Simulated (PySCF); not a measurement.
# C3H4N2O2S: a tour of settings

Aim: see how C3H4N2O2S (`C[S@@](=O)c1ncno1`) answers to the choice of functional, basis, grid and SCF options, and what happens with inputs that are wrong on purpose.

Programs: PySCF 2.14.0, with density-fitted response routines of our own. Each step states its level of theory. These are calculated values for one molecule, in the gas phase or a continuum, unless marked as measured. Atoms count from 0, in the outputs and in this text.

## Step 1: Starting geometry

12 atoms, charge 0, multiplicity 1; geometry from: GFN2-xTB.

Bonds of the start (Å): C0–S1 1.85, S1–O2 1.45, S1–C3 1.83, C3–N4 1.30, N4–C5 1.36, C5–N6 1.30, N6–O7 1.36, O7–C3 1.33, C0–H8 1.08, C0–H9 1.09, C0–H10 1.08, C5–H11 1.07.

## Step 2: Excited states and response: B97-D/MINI in dichloromethane

Job settings and geometry (Å):

```
{"job": {"kind": "uv", "xc": "B97-D", "basis": "MINI", "solvent": "dichloromethane", "nstates": 6, "ntriplets": 2, "tda": true}, "charge": 0, "multiplicity": 1}
C     -1.983131     0.275598    -0.029139
S     -1.046789    -1.238803     0.455082
O     -1.210446    -2.201066    -0.620422
C      0.561773    -0.422345     0.169163
N      0.933045     0.738456     0.628934
C      2.224399     0.817296     0.217758
N      2.618500    -0.229350    -0.443682
O      1.539781    -1.049623    -0.476170
H     -1.821915     0.476258    -1.082627
H     -3.034819     0.079110     0.152217
H     -1.633750     1.095435     0.586978
H      2.854550     1.658348     0.415880
```

Method: TDA B97-D/MINI, vertical, IEF-PCM dichloromethane (non-equilibrium linear response), core orbitals frozen in the response.

The run is started by

```
OMP_NUM_THREADS=1 python probes_run.py task.json out
```

This one command runs all jobs of the session in turn.

Standard output:

```text
coarse grid: 11664 points
cycle   1  E = -769.1947632450  dE =  2.040e+00  |g| = 8.005e-01  |ddm| = 6.005e+00
cycle   2  E = -765.0775369892  dE =  4.117e+00  |g| = 2.478e+00  |ddm| = 7.647e+00
cycle   3  E = -769.3231166329  dE = -4.246e+00  |g| = 5.575e-01  |ddm| = 7.168e+00
cycle   4  E = -769.4663382308  dE = -1.432e-01  |g| = 1.708e-01  |ddm| = 1.237e+00
cycle   5  E = -769.4736828506  dE = -7.345e-03  |g| = 1.335e-01  |ddm| = 7.252e-01
cycle   6  E = -769.4794823366  dE = -5.799e-03  |g| = 5.315e-02  |ddm| = 3.343e-01
cycle   7  E = -769.4803194526  dE = -8.371e-04  |g| = 2.129e-02  |ddm| = 9.539e-02
cycle   8  E = -769.4804372387  dE = -1.178e-04  |g| = 1.380e-02  |ddm| = 5.014e-02
cycle   9  E = -769.4805081973  dE = -7.096e-05  |g| = 2.394e-03  |ddm| = 2.994e-02
cycle  10  E = -769.4805095022  dE = -1.305e-06  |g| = 1.474e-03  |ddm| = 5.724e-03
final grid: 111264 points
cycle  11  E = -769.5421910531  dE =  5.041e-06  |g| = 8.568e-03  |ddm| = 3.365e-02
cycle  12  E = -769.5419680722  dE =  2.230e-04  |g| = 2.600e-02  |ddm| = 7.780e-02
cycle  13  E = -769.5422158525  dE = -2.478e-04  |g| = 2.627e-03  |ddm| = 6.268e-02
cycle  14  E = -769.5422182746  dE = -2.422e-06  |g| = 6.782e-04  |ddm| = 5.762e-03
cycle  15  E = -769.5422184243  dE = -1.496e-07  |g| = 1.347e-04  |ddm| = 1.258e-03
cycle  16  E = -769.5422184302  dE = -5.986e-09  |g| = 4.295e-05  |ddm| = 3.871e-04
cycle  17  E = -769.5422184310  dE = -7.533e-10  |g| = 1.655e-05  |ddm| = 1.272e-04
converged SCF energy = -769.5422184310

Static polarisability (au): isotropic 55.878, principal 25.071 54.070 88.494

Singlet excitations
state   eV       nm        f      main configurations
  1   3.0219    410.3   0.02990   H->L 0.97
  2   4.0982    302.5   0.00307   H-1->L 0.97
  3   4.5173    274.5   0.01243   H->L+1 0.91
  4   4.7584    260.6   0.00282   H-2->L 0.95
  5   5.0545    245.3   0.00780   H->L+2 0.86
  6   5.6787    218.3   0.00157   H-1->L+1 0.71, H-1->L+2 0.15, H->L+3 0.10

Triplet excitations (Tamm-Dancoff, eV): 2.7131 3.7819
```

It took 6.9 s on 1 thread of Intel Xeon at 2.70GHz, shared host.

The orbitals next to the gap, with their largest atomic shares:

```tsv
orbital	eV	atoms
HOMO−3	-9.34	N6 49 %, N4 24 %, O7 16 %
HOMO−2	-8.24	N4 57 %, N6 32 %
HOMO−1	-7.60	O2 69 %, C3 12 %, C0 8 %
HOMO	-6.46	O2 70 %, S1 12 %, C0 10 %
LUMO	-3.65	C3 30 %, N6 27 %, O7 19 %
LUMO+1	-2.12	C5 28 %, N4 23 %, S1 14 %
LUMO+2	-1.68	S1 28 %, C3 26 %, N4 11 %
```

With each of the 6 states as a Gaussian band of 0.4 eV half-width at 1/e, the curve within the window shown has maxima at 410 nm (ε 1,200), 269 nm (ε 690) L/(mol cm). Beyond the last state computed it falls off for lack of states. The curve at chosen wavelengths:

```csv
nm,ε (L/mol/cm)
207,38
219,98
231,229
243,440
256,616
268,692
280,622
292,448
304,279
316,165
329,115
341,154
353,291
365,517
377,786
389,1028
402,1184
414,1204
426,1116
438,958
450,770
462,587
475,415
487,290
499,197
511,130
```

Ground-state properties from the same run:

```tsv
property	computed
dipole moment (D)	3.21
polarisability (Å³)	8.28
HOMO–LUMO gap (eV)	2.82
−ε(HOMO) (eV)	6.46
```

## Step 3: Ultraviolet spectrum: LDA/def2-SVPD

The job, as its differences from that of step 2:

```diff
@@ -1,2 +1,2 @@
-{"job": {"kind": "uv", "xc": "B97-D", "basis": "MINI", "solvent": "dichloromethane", "nstates": 6, "ntriplets": 2, "tda": true}, "charge": 0, "multiplicity": 1}
+{"job": {"kind": "uv", "xc": "LDA", "basis": "def2-SVPD", "nstates": 6, "ntriplets": 2, "tda": false, "max_iter": 2, "scf": {"max_cycle": 98}}, "charge": 0, "multiplicity": 1}
 C     -1.983131     0.275598    -0.029139
```

With the program's defaults for keys left out, this is: TDDFT LDA/def2-SVPD, vertical, gas phase, core orbitals frozen in the response.

Standard output:

```text
final grid: 111264 points
cycle   1  E = -769.8323553293  dE =  1.634e+00  |g| = 1.035e+00  |ddm| = 5.449e+00
cycle   2  E = -765.5223668659  dE =  4.310e+00  |g| = 3.735e+00  |ddm| = 6.198e+00
cycle   3  E = -769.9152833701  dE = -4.393e+00  |g| = 7.211e-01  |ddm| = 5.435e+00
cycle   4  E = -770.0265291608  dE = -1.112e-01  |g| = 3.662e-01  |ddm| = 1.856e+00
cycle   5  E = -770.0493810632  dE = -2.285e-02  |g| = 1.609e-01  |ddm| = 5.245e-01
cycle   6  E = -770.0547177624  dE = -5.337e-03  |g| = 6.001e-02  |ddm| = 2.290e-01
cycle   7  E = -770.0553987867  dE = -6.810e-04  |g| = 2.939e-02  |ddm| = 9.338e-02
cycle   8  E = -770.0555755749  dE = -1.768e-04  |g| = 7.575e-03  |ddm| = 4.493e-02
cycle   9  E = -770.0555849568  dE = -9.382e-06  |g| = 4.962e-03  |ddm| = 1.513e-02
cycle  10  E = -770.0555888541  dE = -3.897e-06  |g| = 2.715e-03  |ddm| = 7.884e-03
cycle  11  E = -770.0555903543  dE = -1.500e-06  |g| = 7.884e-04  |ddm| = 3.453e-03
cycle  12  E = -770.0555904734  dE = -1.191e-07  |g| = 2.039e-04  |ddm| = 1.163e-03
cycle  13  E = -770.0555904789  dE = -5.538e-09  |g| = 1.370e-04  |ddm| = 4.366e-04
cycle  14  E = -770.0555904838  dE = -4.823e-09  |g| = 6.646e-06  |ddm| = 2.294e-04
cycle  15  E = -770.0555904838  dE = -8.185e-12  |g| = 4.495e-06  |ddm| = 1.430e-05
converged SCF energy = -770.0555904838

Static polarisability (au): isotropic 78.621, principal 55.377 77.118 103.369

Singlet excitations
state   eV       nm        f      main configurations
  1   3.8629    321.0   0.04452   H->L 0.98
  2   4.8870    253.7   0.00528   H-1->L 0.95
  3   5.0982    243.2   0.00179   H-2->L 0.95
  4   5.1773    239.5   0.01285   H->L+1 0.78, H->L+2 0.16
  5   5.3387    232.2   0.00681   H->L+2 0.81, H->L+1 0.13
  6   5.9862    207.1   0.02544   H->L+3 0.88

Triplet excitations (Tamm-Dancoff, eV): 3.5050 4.5678
```

Wall time 42 s (1 thread of Intel Xeon at 2.70GHz, shared host); peak memory 0.7 GiB.

Diagnosis: The SCF converged, but the response equations did not within 2 iterations. The remedy is to allow more iterations. Numbers from the part that failed are no properties of the molecule.

## Step 4: TDDFT and polarisability: B97-D/def2-SVPD

The job, as its differences from that of step 3:

```diff
@@ -1,2 +1,2 @@
-{"job": {"kind": "uv", "xc": "LDA", "basis": "def2-SVPD", "nstates": 6, "ntriplets": 2, "tda": false, "max_iter": 2, "scf": {"max_cycle": 98}}, "charge": 0, "multiplicity": 1}
+{"job": {"kind": "uv", "xc": "B97-D", "basis": "def2-SVPD", "nstates": 6, "ntriplets": 2, "tda": false}, "charge": 0, "multiplicity": 1}
 C     -1.983131     0.275598    -0.029139
```

Method: TDDFT B97-D/def2-SVPD, vertical, gas phase, core orbitals frozen in the response.

Standard output:

```text
coarse grid: 11664 points
cycle   1  E = -773.7828782922  dE =  1.646e+00  |g| = 1.076e+00  |ddm| = 5.365e+00
cycle   2  E = -769.4799555262  dE =  4.303e+00  |g| = 3.748e+00  |ddm| = 6.503e+00
cycle   3  E = -773.8913813463  dE = -4.411e+00  |g| = 7.073e-01  |ddm| = 5.719e+00
cycle   4  E = -773.9912317162  dE = -9.985e-02  |g| = 3.962e-01  |ddm| = 2.062e+00
cycle   5  E = -774.0203824931  dE = -2.915e-02  |g| = 1.472e-01  |ddm| = 5.474e-01
cycle   6  E = -774.0248818845  dE = -4.499e-03  |g| = 6.051e-02  |ddm| = 2.333e-01
cycle   7  E = -774.0256201032  dE = -7.382e-04  |g| = 2.626e-02  |ddm| = 9.864e-02
cycle   8  E = -774.0257628154  dE = -1.427e-04  |g| = 7.153e-03  |ddm| = 4.320e-02
cycle   9  E = -774.0257712094  dE = -8.394e-06  |g| = 4.629e-03  |ddm| = 1.443e-02
cycle  10  E = -774.0257751235  dE = -3.914e-06  |g| = 2.065e-03  |ddm| = 7.355e-03
final grid: 111264 points
cycle  11  E = -774.1379261448  dE = -4.859e-05  |g| = 1.280e-02  |ddm| = 1.470e-01
cycle  12  E = -774.1378258331  dE =  1.003e-04  |g| = 2.421e-02  |ddm| = 6.029e-02
cycle  13  E = -774.1379617549  dE = -1.359e-04  |g| = 5.719e-03  |ddm| = 3.794e-02
cycle  14  E = -774.1379683874  dE = -6.633e-06  |g| = 1.148e-03  |ddm| = 7.286e-03
cycle  15  E = -774.1379686764  dE = -2.890e-07  |g| = 4.566e-04  |ddm| = 2.299e-03
cycle  16  E = -774.1379687192  dE = -4.277e-08  |g| = 1.480e-04  |ddm| = 5.794e-04
cycle  17  E = -774.1379687238  dE = -4.670e-09  |g| = 5.450e-05  |ddm| = 2.400e-04
cycle  18  E = -774.1379687245  dE = -6.257e-10  |g| = 2.059e-05  |ddm| = 9.410e-05
converged SCF energy = -774.1379687245

Static polarisability (au): isotropic 77.698, principal 54.683 76.331 102.081

Singlet excitations
state   eV       nm        f      main configurations
  1   3.9998    310.0   0.04244   H->L 0.98
  2   5.0085    247.5   0.00416   H-1->L 0.94
  3   5.2227    237.4   0.00228   H-2->L 0.97
  4   5.3321    232.5   0.01535   H->L+1 0.86, H->L+2 0.08
  5   5.4951    225.6   0.00945   H->L+2 0.88
  6   6.0579    204.7   0.03164   H->L+3 0.91

Triplet excitations (Tamm-Dancoff, eV): 3.6274 4.5140
```

Run time: 71 s. Hardware: 1 thread of Intel Xeon at 2.70GHz, shared host; peak memory 0.66 GiB.

Key values: HOMO -6.27 eV, LUMO -2.49 eV; lowest singlet 4.00 eV.

(Part 1 of 2 ends here.)
